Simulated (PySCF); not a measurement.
# C6H8NS+: runs on many settings, part 2 of 2

PySCF 2.14.0. Atoms count from 0.

## 4. Indirect couplings: OPBE/def2-SVPD

The job: settings as JSON, then the geometry in Å.

```
{"job": {"kind": "j", "xc": "OPBE", "basis": "def2-SVPD"}, "charge": 1, "multiplicity": 1}
C     -2.644795    -0.112462    -0.075210
C     -1.378203    -0.469815     0.115941
C     -0.247256     0.428175    -0.020941
C     -0.285840     1.786166    -0.187572
S      1.277337     2.469144    -0.296200
C      1.951011     0.936350    -0.116654
N      1.053478    -0.026072     0.015974
C      1.413873    -1.413215     0.176274
H     -3.441632    -0.824061     0.048592
H     -2.935624     0.881673    -0.366072
H     -1.149168    -1.487088     0.394813
H     -1.158629     2.404846    -0.242789
H      3.009865     0.752603    -0.110942
H      1.072123    -1.783873     1.143964
H      2.494840    -1.519818     0.122980
H      0.961021    -2.013609    -0.613568
```

With the program's defaults for keys left out, this is: OPBE/def2-SVPD indirect spin-spin coupling, non-relativistic, gas phase.

What it wrote:

```text
coarse grid: 14168 points
cycle   1  E = -685.5602739552  dE =  1.353e+00  |g| = 4.598e-01  |ddm| = 1.064e+01
cycle   2  E = -685.1148304620  dE =  4.454e-01  |g| = 1.268e+00  |ddm| = 3.241e+00
cycle   3  E = -685.5962938499  dE = -4.815e-01  |g| = 2.765e-01  |ddm| = 2.404e+00
cycle   4  E = -685.6152062704  dE = -1.891e-02  |g| = 1.172e-01  |ddm| = 7.154e-01
cycle   5  E = -685.6183665249  dE = -3.160e-03  |g| = 5.820e-02  |ddm| = 3.367e-01
cycle   6  E = -685.6193226179  dE = -9.561e-04  |g| = 1.774e-02  |ddm| = 1.439e-01
cycle   7  E = -685.6194040793  dE = -8.146e-05  |g| = 5.623e-03  |ddm| = 4.776e-02
cycle   8  E = -685.6194114034  dE = -7.324e-06  |g| = 2.223e-03  |ddm| = 1.670e-02
final grid: 132968 points
cycle   9  E = -685.6817802178  dE = -7.952e-05  |g| = 1.732e-02  |ddm| = 4.426e-01
cycle  10  E = -685.6815050449  dE =  2.752e-04  |g| = 3.463e-02  |ddm| = 1.027e-01
cycle  11  E = -685.6818499645  dE = -3.449e-04  |g| = 6.999e-03  |ddm| = 7.800e-02
cycle  12  E = -685.6818629071  dE = -1.294e-05  |g| = 1.495e-03  |ddm| = 1.522e-02
cycle  13  E = -685.6818634524  dE = -5.453e-07  |g| = 6.026e-04  |ddm| = 4.951e-03
cycle  14  E = -685.6818635456  dE = -9.321e-08  |g| = 1.570e-04  |ddm| = 1.705e-03
cycle  15  E = -685.6818635499  dE = -4.272e-09  |g| = 9.188e-05  |ddm| = 4.324e-04
cycle  16  E = -685.6818635519  dE = -1.987e-09  |g| = 2.282e-05  |ddm| = 1.769e-04
cycle  17  E = -685.6818635520  dE = -1.310e-10  |g| = 1.112e-05  |ddm| = 8.141e-05
converged SCF energy = -685.6818635520

Indirect spin-spin couplings (Hz)
  i      j    bonds     total        FC       PSO       DSO        SD
  0 C    1 C    1    154.492   162.367    -8.042     0.167         -
  0 C    2 C    2     -2.850    -2.979     0.125     0.004         -
  0 C    3 C    3      8.394     8.237     0.132     0.024         -
  0 C    4 S    4     -0.240    -0.189    -0.036    -0.016         -
  0 C    5 C    4      0.157     0.162     0.067    -0.071         -
  0 C    6 N    3     -4.123    -3.608    -0.266     0.024    -0.273
  0 C    8 H    1    197.972   197.665    -0.261     0.567         -
  0 C    9 H    1    187.764   187.367    -0.243     0.641         -
  0 C   10 H    2     -9.753    -7.981    -1.295    -0.476         -
  0 C   11 H    4     -1.411    -1.369    -0.228     0.186         -
  0 C   12 H    5      0.167     0.283     0.196    -0.312         -
  0 C   13 H    5      0.264     0.298     0.121    -0.155         -
  0 C   15 H    5      0.215     0.226     0.103    -0.114         -
  1 C    2 C    1    121.592   123.680    -2.411     0.322         -
  1 C    3 C    2      3.310     3.237     0.063     0.010         -
  1 C    4 S    3      0.352     0.386    -0.014    -0.020         -
  1 C    5 C    3      5.125     5.189     0.010    -0.075         -
  1 C    6 N    2     -2.589    -2.772     0.137    -0.018     0.064
  1 C    7 C    3      3.348     3.389    -0.079     0.037         -
  1 C    8 H    2     -5.331    -3.686    -1.177    -0.469         -
  1 C    9 H    2     -9.456    -7.782    -1.207    -0.466         -
  1 C   10 H    1    186.134   184.951     0.176     1.007         -
  1 C   11 H    3      3.367     3.465    -0.076    -0.022         -
  1 C   12 H    4      0.711     0.851     0.216    -0.357         -
  1 C   14 H    4      1.357     1.449     0.206    -0.298         -
  2 C    3 C    1    147.955   153.855    -6.237     0.337         -
  2 C    4 S    2     -1.811    -1.369    -0.442     0.000         -
  2 C    5 C    2      4.190     4.270    -0.104     0.024         -
  2 C    6 N    1    -31.906   -34.071     2.547    -0.156    -0.226
  2 C    7 C    2      2.249     2.485    -0.231    -0.005         -
  2 C    8 H    3     19.142    19.296     0.213    -0.367         -
  2 C    9 H    3     10.565    10.578    -0.153     0.140         -
  2 C   10 H    2     -3.089    -2.742    -0.338    -0.009         -
  2 C   11 H    2      2.156     3.262    -0.890    -0.216         -
  2 C   12 H    3      8.372     8.643     0.274    -0.544         -
  2 C   13 H    3      1.913     1.997    -0.117     0.033         -
  2 C   14 H    3      8.300     8.497     0.253    -0.449         -
  2 C   15 H    3      2.212     2.291    -0.146     0.066         -
  3 C    4 S    1    -18.499   -13.227    -5.321     0.049         -
  3 C    5 C    2      2.743     3.405    -0.697     0.035         -
  3 C    6 N    2     -3.241    -3.544     0.138    -0.021     0.187
  3 C    7 C    3      4.234     4.259     0.063    -0.088         -
  3 C    8 H    4     -2.276    -2.268     0.252    -0.260         -
  3 C    9 H    4     -1.932    -2.026    -0.265     0.359         -
  3 C   10 H    3      8.240     8.324     0.318    -0.403         -
  3 C   11 H    1    237.235   236.640    -0.497     1.091         -
  3 C   12 H    3      3.990     4.380     0.180    -0.570         -
  3 C   13 H    4     -1.166    -1.100     0.205    -0.271         -
  3 C   14 H    4     -0.323    -0.172     0.219    -0.370         -
  3 C   15 H    4     -1.142    -1.078     0.204    -0.268         -
  4 S    5 C    1    -22.156   -15.017    -7.191     0.052         -
  4 S    6 N    2      0.727     0.592     0.606     0.000    -0.471
  4 S    7 C    3     -0.385    -0.090    -0.268    -0.026         -
  4 S   11 H    2      5.989     7.027    -0.959    -0.079         -
  4 S   12 H    2      6.261     7.507    -1.155    -0.092         -
  5 C    6 N    1    -40.960   -44.118     3.848    -0.140    -0.550
  5 C    7 C    2      3.364     3.614    -0.225    -0.025         -
  5 C    8 H    5      0.521     0.621     0.185    -0.285         -
  5 C    9 H    5      0.219     0.317     0.130    -0.227         -
  5 C   10 H    4     -0.196    -0.116     0.224    -0.303         -
  5 C   11 H    3      5.099     5.473     0.182    -0.556         -
  5 C   12 H    1    243.440   242.809    -0.528     1.159         -
  5 C   13 H    3      6.201     6.332     0.190    -0.321         -
  5 C   14 H    3      6.457     6.518    -0.268     0.208         -
  5 C   15 H    3      6.835     6.969     0.214    -0.347         -
  6 N    7 C    1    -18.081   -17.759     0.200    -0.120    -0.402
  6 N    9 H    4      0.531     0.565    -0.100     0.087    -0.021
  6 N   10 H    3     -2.222    -2.260     0.115    -0.085     0.009
  6 N   11 H    3     -6.195    -6.322    -0.063     0.192    -0.002
  6 N   12 H    2     -1.395    -2.041     0.522     0.096     0.028
  6 N   13 H    2      4.446     4.547    -0.073    -0.019    -0.008
  6 N   14 H    2      2.987     3.002     0.002    -0.007    -0.010
  6 N   15 H    2      4.376     4.476    -0.066    -0.021    -0.013
  7 C    9 H    5      0.181     0.249     0.177    -0.244         -
  7 C   11 H    4      0.250     0.388     0.263    -0.400         -
  7 C   12 H    3      3.924     3.952    -0.036     0.008         -
  7 C   13 H    1    164.674   163.627     0.269     0.778         -
  7 C   14 H    1    162.611   161.524     0.323     0.763         -
  7 C   15 H    1    165.236   164.197     0.259     0.780         -
  8 H    9 H    2     -8.140    -7.360     2.688    -3.469         -
  8 H   10 H    3      9.522     9.844     0.129    -0.451         -
  8 H   11 H    5      0.438     0.669     0.651    -0.881         -
  8 H   13 H    6     -0.174    -0.095     0.305    -0.384         -
  8 H   14 H    6     -0.184     0.062     0.737    -0.983         -
  9 H   10 H    3     12.748    14.124     1.766    -3.142         -
  9 H   11 H    5      1.246     0.427    -1.800     2.619         -
  9 H   12 H    6     -0.219     0.146     0.752    -1.117         -
  9 H   13 H    6     -0.283    -0.044     0.665    -0.904         -
  9 H   15 H    6     -0.232    -0.031     0.555    -0.756         -
 10 H   11 H    4     -0.807    -0.336     1.183    -1.654         -
 10 H   12 H    5     -0.270     0.016     0.890    -1.175         -
 10 H   13 H    5      0.260    -0.391    -1.635     2.286         -
 10 H   14 H    5     -0.428    -0.214     0.807    -1.020         -
 10 H   15 H    5      0.249    -0.359    -1.475     2.083         -
 11 H   12 H    4      1.760     2.701     1.403    -2.343         -
 11 H   13 H    5     -0.189     0.155     0.881    -1.226         -
 11 H   15 H    5     -0.181     0.159     0.879    -1.219         -
 12 H   13 H    4     -1.368    -1.160     0.852    -1.060         -
 12 H   14 H    4      0.411    -0.247    -1.270     1.928         -
 12 H   15 H    4     -1.253    -1.011     0.934    -1.176         -
 13 H   14 H    2    -16.526   -16.032     1.922    -2.415         -
 13 H   15 H    2    -16.331   -15.868     1.915    -2.377         -
 14 H   15 H    2    -16.456   -15.957     1.920    -2.419         -
```

Wall time 52 s (1 thread of Intel Xeon Platinum 8488C, shared host); peak memory 0.71 GiB.

The basis is not made for couplings: without tight functions at the nuclei these values are rough.

Beyond four bonds or across contacts, the largest of 1 Hz or more: H9–H11 1.2 Hz.

A choice of the couplings up to four bonds, sorted by the number of bonds, with means over like pairs; isotopes 13C, 1H, 15N, 33S:

```tsv
pair	bonds	J (Hz)	Fermi contact (Hz)	dihedral (°)
C5–H12	1	243.4	242.8	–
C3–H11	1	237.2	236.6	–
C0–H8	1	198.0	197.7	–
C0–H9	1	187.8	187.4	–
C1–H10	1	186.1	185.0	–
C7–H13	1	164.2	163.1	–
C0–C1	1	154.5	162.4	–
C2–C3	1	148.0	153.9	–
C1–C2	1	121.6	123.7	–
H13–H14	2	-16.4	-16.0	–
C0–H10	2	-9.8	-8.0	–
C1–H9	2	-9.5	-7.8	–
H8–H9	2	-8.1	-7.4	–
S4–H12	2	6.3	7.5	–
S4–H11	2	6.0	7.0	–
C1–H8	2	-5.3	-3.7	–
C2–C5	2	4.2	4.3	–
N6–H13	2	3.9	4.0	–
C2–H8	3	19.1	19.3	-180
H9–H10	3	12.7	14.1	-179
C2–H9	3	10.6	10.6	1
H8–H10	3	9.5	9.8	0
C0–C3	3	8.4	8.2	9
C2–H12	3	8.4	8.6	-180
C3–H10	3	8.2	8.3	-171
C5–H13	3	6.5	6.6	–
N6–H11	3	-6.2	-6.3	-179
C3–H8	4	-2.3	-2.3	–
C3–H9	4	-1.9	-2.0	–
H11–H12	4	1.8	2.7	–
C0–H11	4	-1.4	-1.4	–
```

The spin-dipole term was solved for some atoms only; pairs without it lack that part.

The response was solved for the nuclei of C, H, N alone, so couplings that need other nuclei can be missing.

Quadrupole couplings from the field gradients of the same density:

```tsv
atom	isotope	eQq/h (MHz)	η
S4	33S	-22.4	0.27
N6	14N	-1.848	0.09
```

Shifts (KT3/pcSseg-1, unscaled) and these couplings together give the proton spectrum at 400 MHz below.

1H NMR δ 8.43 (d, J = 1.8 Hz, 1H), 7.99 (t, J = 1.5 Hz, 1H), 6.84 (m, 1H), 6.70 (m, 1H), 6.69 (m, 1H), 4.31 (s, 3H).

## 5. Excited states and response: HCTH407/LANL2DZ

Settings changed since step 4:

```diff
@@ -1,2 +1,2 @@
-{"job": {"kind": "j", "xc": "OPBE", "basis": "def2-SVPD"}, "charge": 1, "multiplicity": 1}
+{"job": {"kind": "uv", "xc": "HCTH407", "basis": "LANL2DZ", "nstates": 1, "ntriplets": 0, "tda": false, "scf": {"max_cycle": 3}}, "charge": 1, "multiplicity": 1}
 C     -2.644795    -0.112462    -0.075210
```

Method: TDDFT HCTH407/LANL2DZ, vertical, gas phase, core orbitals frozen in the response.

What it wrote:

```text
final grid: 132968 points
cycle   1  E = -296.9879099592  dE =  6.583e-01  |g| = 1.492e+00  |ddm| = 5.488e+00
cycle   2  E = -293.9470338168  dE =  3.041e+00  |g| = 2.795e+00  |ddm| = 1.476e+01
cycle   3  E = -297.5362734971  dE = -3.589e+00  |g| = 1.184e+00  |ddm| = 1.454e+01
SCF not converged, last energy = -297.5362734971
```

Run time: 4.3 s. Hardware: 1 thread of Intel Xeon Platinum 8488C, shared host; peak memory 0.49 GiB.

Why it failed: The cap of 3 cycles ended the SCF at a gradient of 1.2e+00. The remedy is to raise the cap. Numbers printed on the way are no properties of the molecule.

## 6. NMR shieldings: PBE0/pcSseg-1

Settings changed since step 5:

```diff
@@ -1,2 +1,2 @@
-{"job": {"kind": "uv", "xc": "HCTH407", "basis": "LANL2DZ", "nstates": 1, "ntriplets": 0, "tda": false, "scf": {"max_cycle": 3}}, "charge": 1, "multiplicity": 1}
+{"job": {"kind": "nmr", "xc": "PBE0", "basis": "pcSseg-1", "pop": false}, "charge": 1, "multiplicity": 1}
 C     -2.644795    -0.112462    -0.075210
```

Method: GIAO PBE0/pcSseg-1 NMR shielding, non-relativistic, gas phase.

What it wrote:

```text
coarse grid: 14168 points
cycle   1  E = -685.4894883887  dE =  1.768e+00  |g| = 4.237e-01  |ddm| = 3.872e+00
cycle   2  E = -685.4048692443  dE =  8.462e-02  |g| = 7.181e-01  |ddm| = 1.171e+00
cycle   3  E = -685.5361945385  dE = -1.313e-01  |g| = 1.126e-01  |ddm| = 7.128e-01
cycle   4  E = -685.5387523519  dE = -2.558e-03  |g| = 5.429e-02  |ddm| = 1.646e-01
cycle   5  E = -685.5395592458  dE = -8.069e-04  |g| = 1.438e-02  |ddm| = 6.308e-02
cycle   6  E = -685.5396067799  dE = -4.753e-05  |g| = 3.612e-03  |ddm| = 1.250e-02
cycle   7  E = -685.5396100409  dE = -3.261e-06  |g| = 1.267e-03  |ddm| = 4.815e-03
final grid: 132968 points
cycle   8  E = -685.5884885299  dE = -3.878e-05  |g| = 1.054e-02  |ddm| = 4.587e-02
cycle   9  E = -685.5884476403  dE =  4.089e-05  |g| = 1.610e-02  |ddm| = 2.661e-02
cycle  10  E = -685.5885159447  dE = -6.830e-05  |g| = 2.810e-03  |ddm| = 1.859e-02
cycle  11  E = -685.5885177682  dE = -1.824e-06  |g| = 4.510e-04  |ddm| = 2.350e-03
cycle  12  E = -685.5885178139  dE = -4.570e-08  |g| = 1.640e-04  |ddm| = 5.847e-04
cycle  13  E = -685.5885178197  dE = -5.725e-09  |g| = 5.941e-05  |ddm| = 1.749e-04
cycle  14  E = -685.5885178205  dE = -8.736e-10  |g| = 2.662e-05  |ddm| = 8.273e-05
converged SCF energy = -685.5885178205

GIAO shielding tensors (ppm)
atom      isotropic    diamagn.    paramagn.     s11        s22        s33       span
  0 C       43.526     254.118    -210.592    -74.775     33.481    171.872    246.647
  1 C       63.574     255.114    -191.539    -50.155     77.893    162.985    213.140
  2 C       32.870     256.008    -223.138    -45.879     30.489    114.000    159.879
  3 C       57.234     262.047    -204.813    -20.112     42.953    148.863    168.975
  4 S      222.084    1055.691    -833.607     11.740    172.249    482.263    470.523
  5 C       23.132     255.576    -232.444    -66.011     19.357    116.051    182.062
  6 N       36.753     336.160    -299.408    -70.580     10.140    170.699    241.279
  7 C      146.869     246.871    -100.002    124.248    131.855    184.502     60.254
  8 H       24.654      27.454      -2.800     22.261     23.391     28.311      6.050
  9 H       24.510      31.273      -6.764     21.225     22.948     29.357      8.132
 10 H       24.801      32.425      -7.623     20.975     23.625     29.804      8.830
 11 H       23.461      32.475      -9.014     18.939     24.212     27.232      8.293
 12 H       22.970      28.711      -5.742     19.242     23.597     26.071      6.829
 13 H       27.398      29.033      -1.635     22.758     25.596     33.838     11.080
 14 H       27.283      28.012      -0.730     21.851     27.044     32.953     11.102
 15 H       27.421      29.237      -1.816     22.682     25.911     33.670     10.988
```

Wall time 24 s (1 thread of Intel Xeon Platinum 8488C, shared host); peak memory 0.85 GiB.

This run: δ C5 163.8, C2 154.1, C0 143.4, C3 129.7, H12 8.75, H11 8.26 ppm.

## 7. Side by side: NMR shifts

Shifts (ppm) of some atoms, chosen among heavy atoms and hydrogens apart, with basis size and wall time:

```tsv
run	C5	C2	C0	C3	H9	H8	N6	functions	time
KT3/pcSseg-1	146.8	142.6	129.6	117.4	6.84	6.70	216.9	183	75 s
PBE0/6-31G*	152.1	141.1	130.9	119.8	7.01	6.86	194.2	132	18 s
PBE0/pcSseg-1	163.8	154.1	143.4	129.7	7.21	7.06	231.0	183	24 s
```

## 8. Results

This closing draws on all 2 parts.

| quantity | value |
| --- | --- |
| 13C shifts against TMS (KT3/pcSseg-1) | 146.8, 142.6, 129.6, 117.4, 113.6, 40.0 ppm |
| 1H shifts against TMS (KT3/pcSseg-1, means over atoms taken as alike) | 8.43, 7.99, 6.84, 6.70, 6.69, 4.31 ppm |
| 15N shifts against NH3 (KT3/pcSseg-1) | 216.9 ppm |
| shieldings of S (KT3/pcSseg-1) | S4 262.7 ppm |
| largest coupling of the table (OPBE/def2-SVPD) | 1J(C,H) C5–H12, 243.4 Hz |
| range of the shift of N6 | 194.2 to 231.0 ppm |
| property runs in this session | 5, of which 1 failed and 0 gave unsound results |

In words: Single values in the summary come from the first sound run of each kind (KT3/pcSseg-1; OPBE/def2-SVPD), which need not be the best level. At KT3/pcSseg-1: The widest tensor belongs to S4: span 420 ppm, with a paramagnetic part of -795 ppm. NICS(1)zz of -25 ppm above the planar ring from C2 marks a diatropic (aromatic) ring current. At KT3/pcSseg-1, counted by nearest atom on the grid, the HOMO lies on C0 26 %; C1, C3 about 19 % each, the LUMO on C5 32 %; S4 27 %. Of the pairs tabulated at OPBE/def2-SVPD, C5–H12 couples most strongly (243.4 Hz; Fermi contact 242.8 Hz). Couplings across rotatable bonds belong to this one conformer; where others are populated, the observed values are averages. Among the atoms with a shift in every run: Across the 3 runs the shift of N6 moves most, between 194.2 (PBE0/6-31G*) and 231.0 ppm (PBE0/pcSseg-1). Couplings from bases without tight functions are rough.
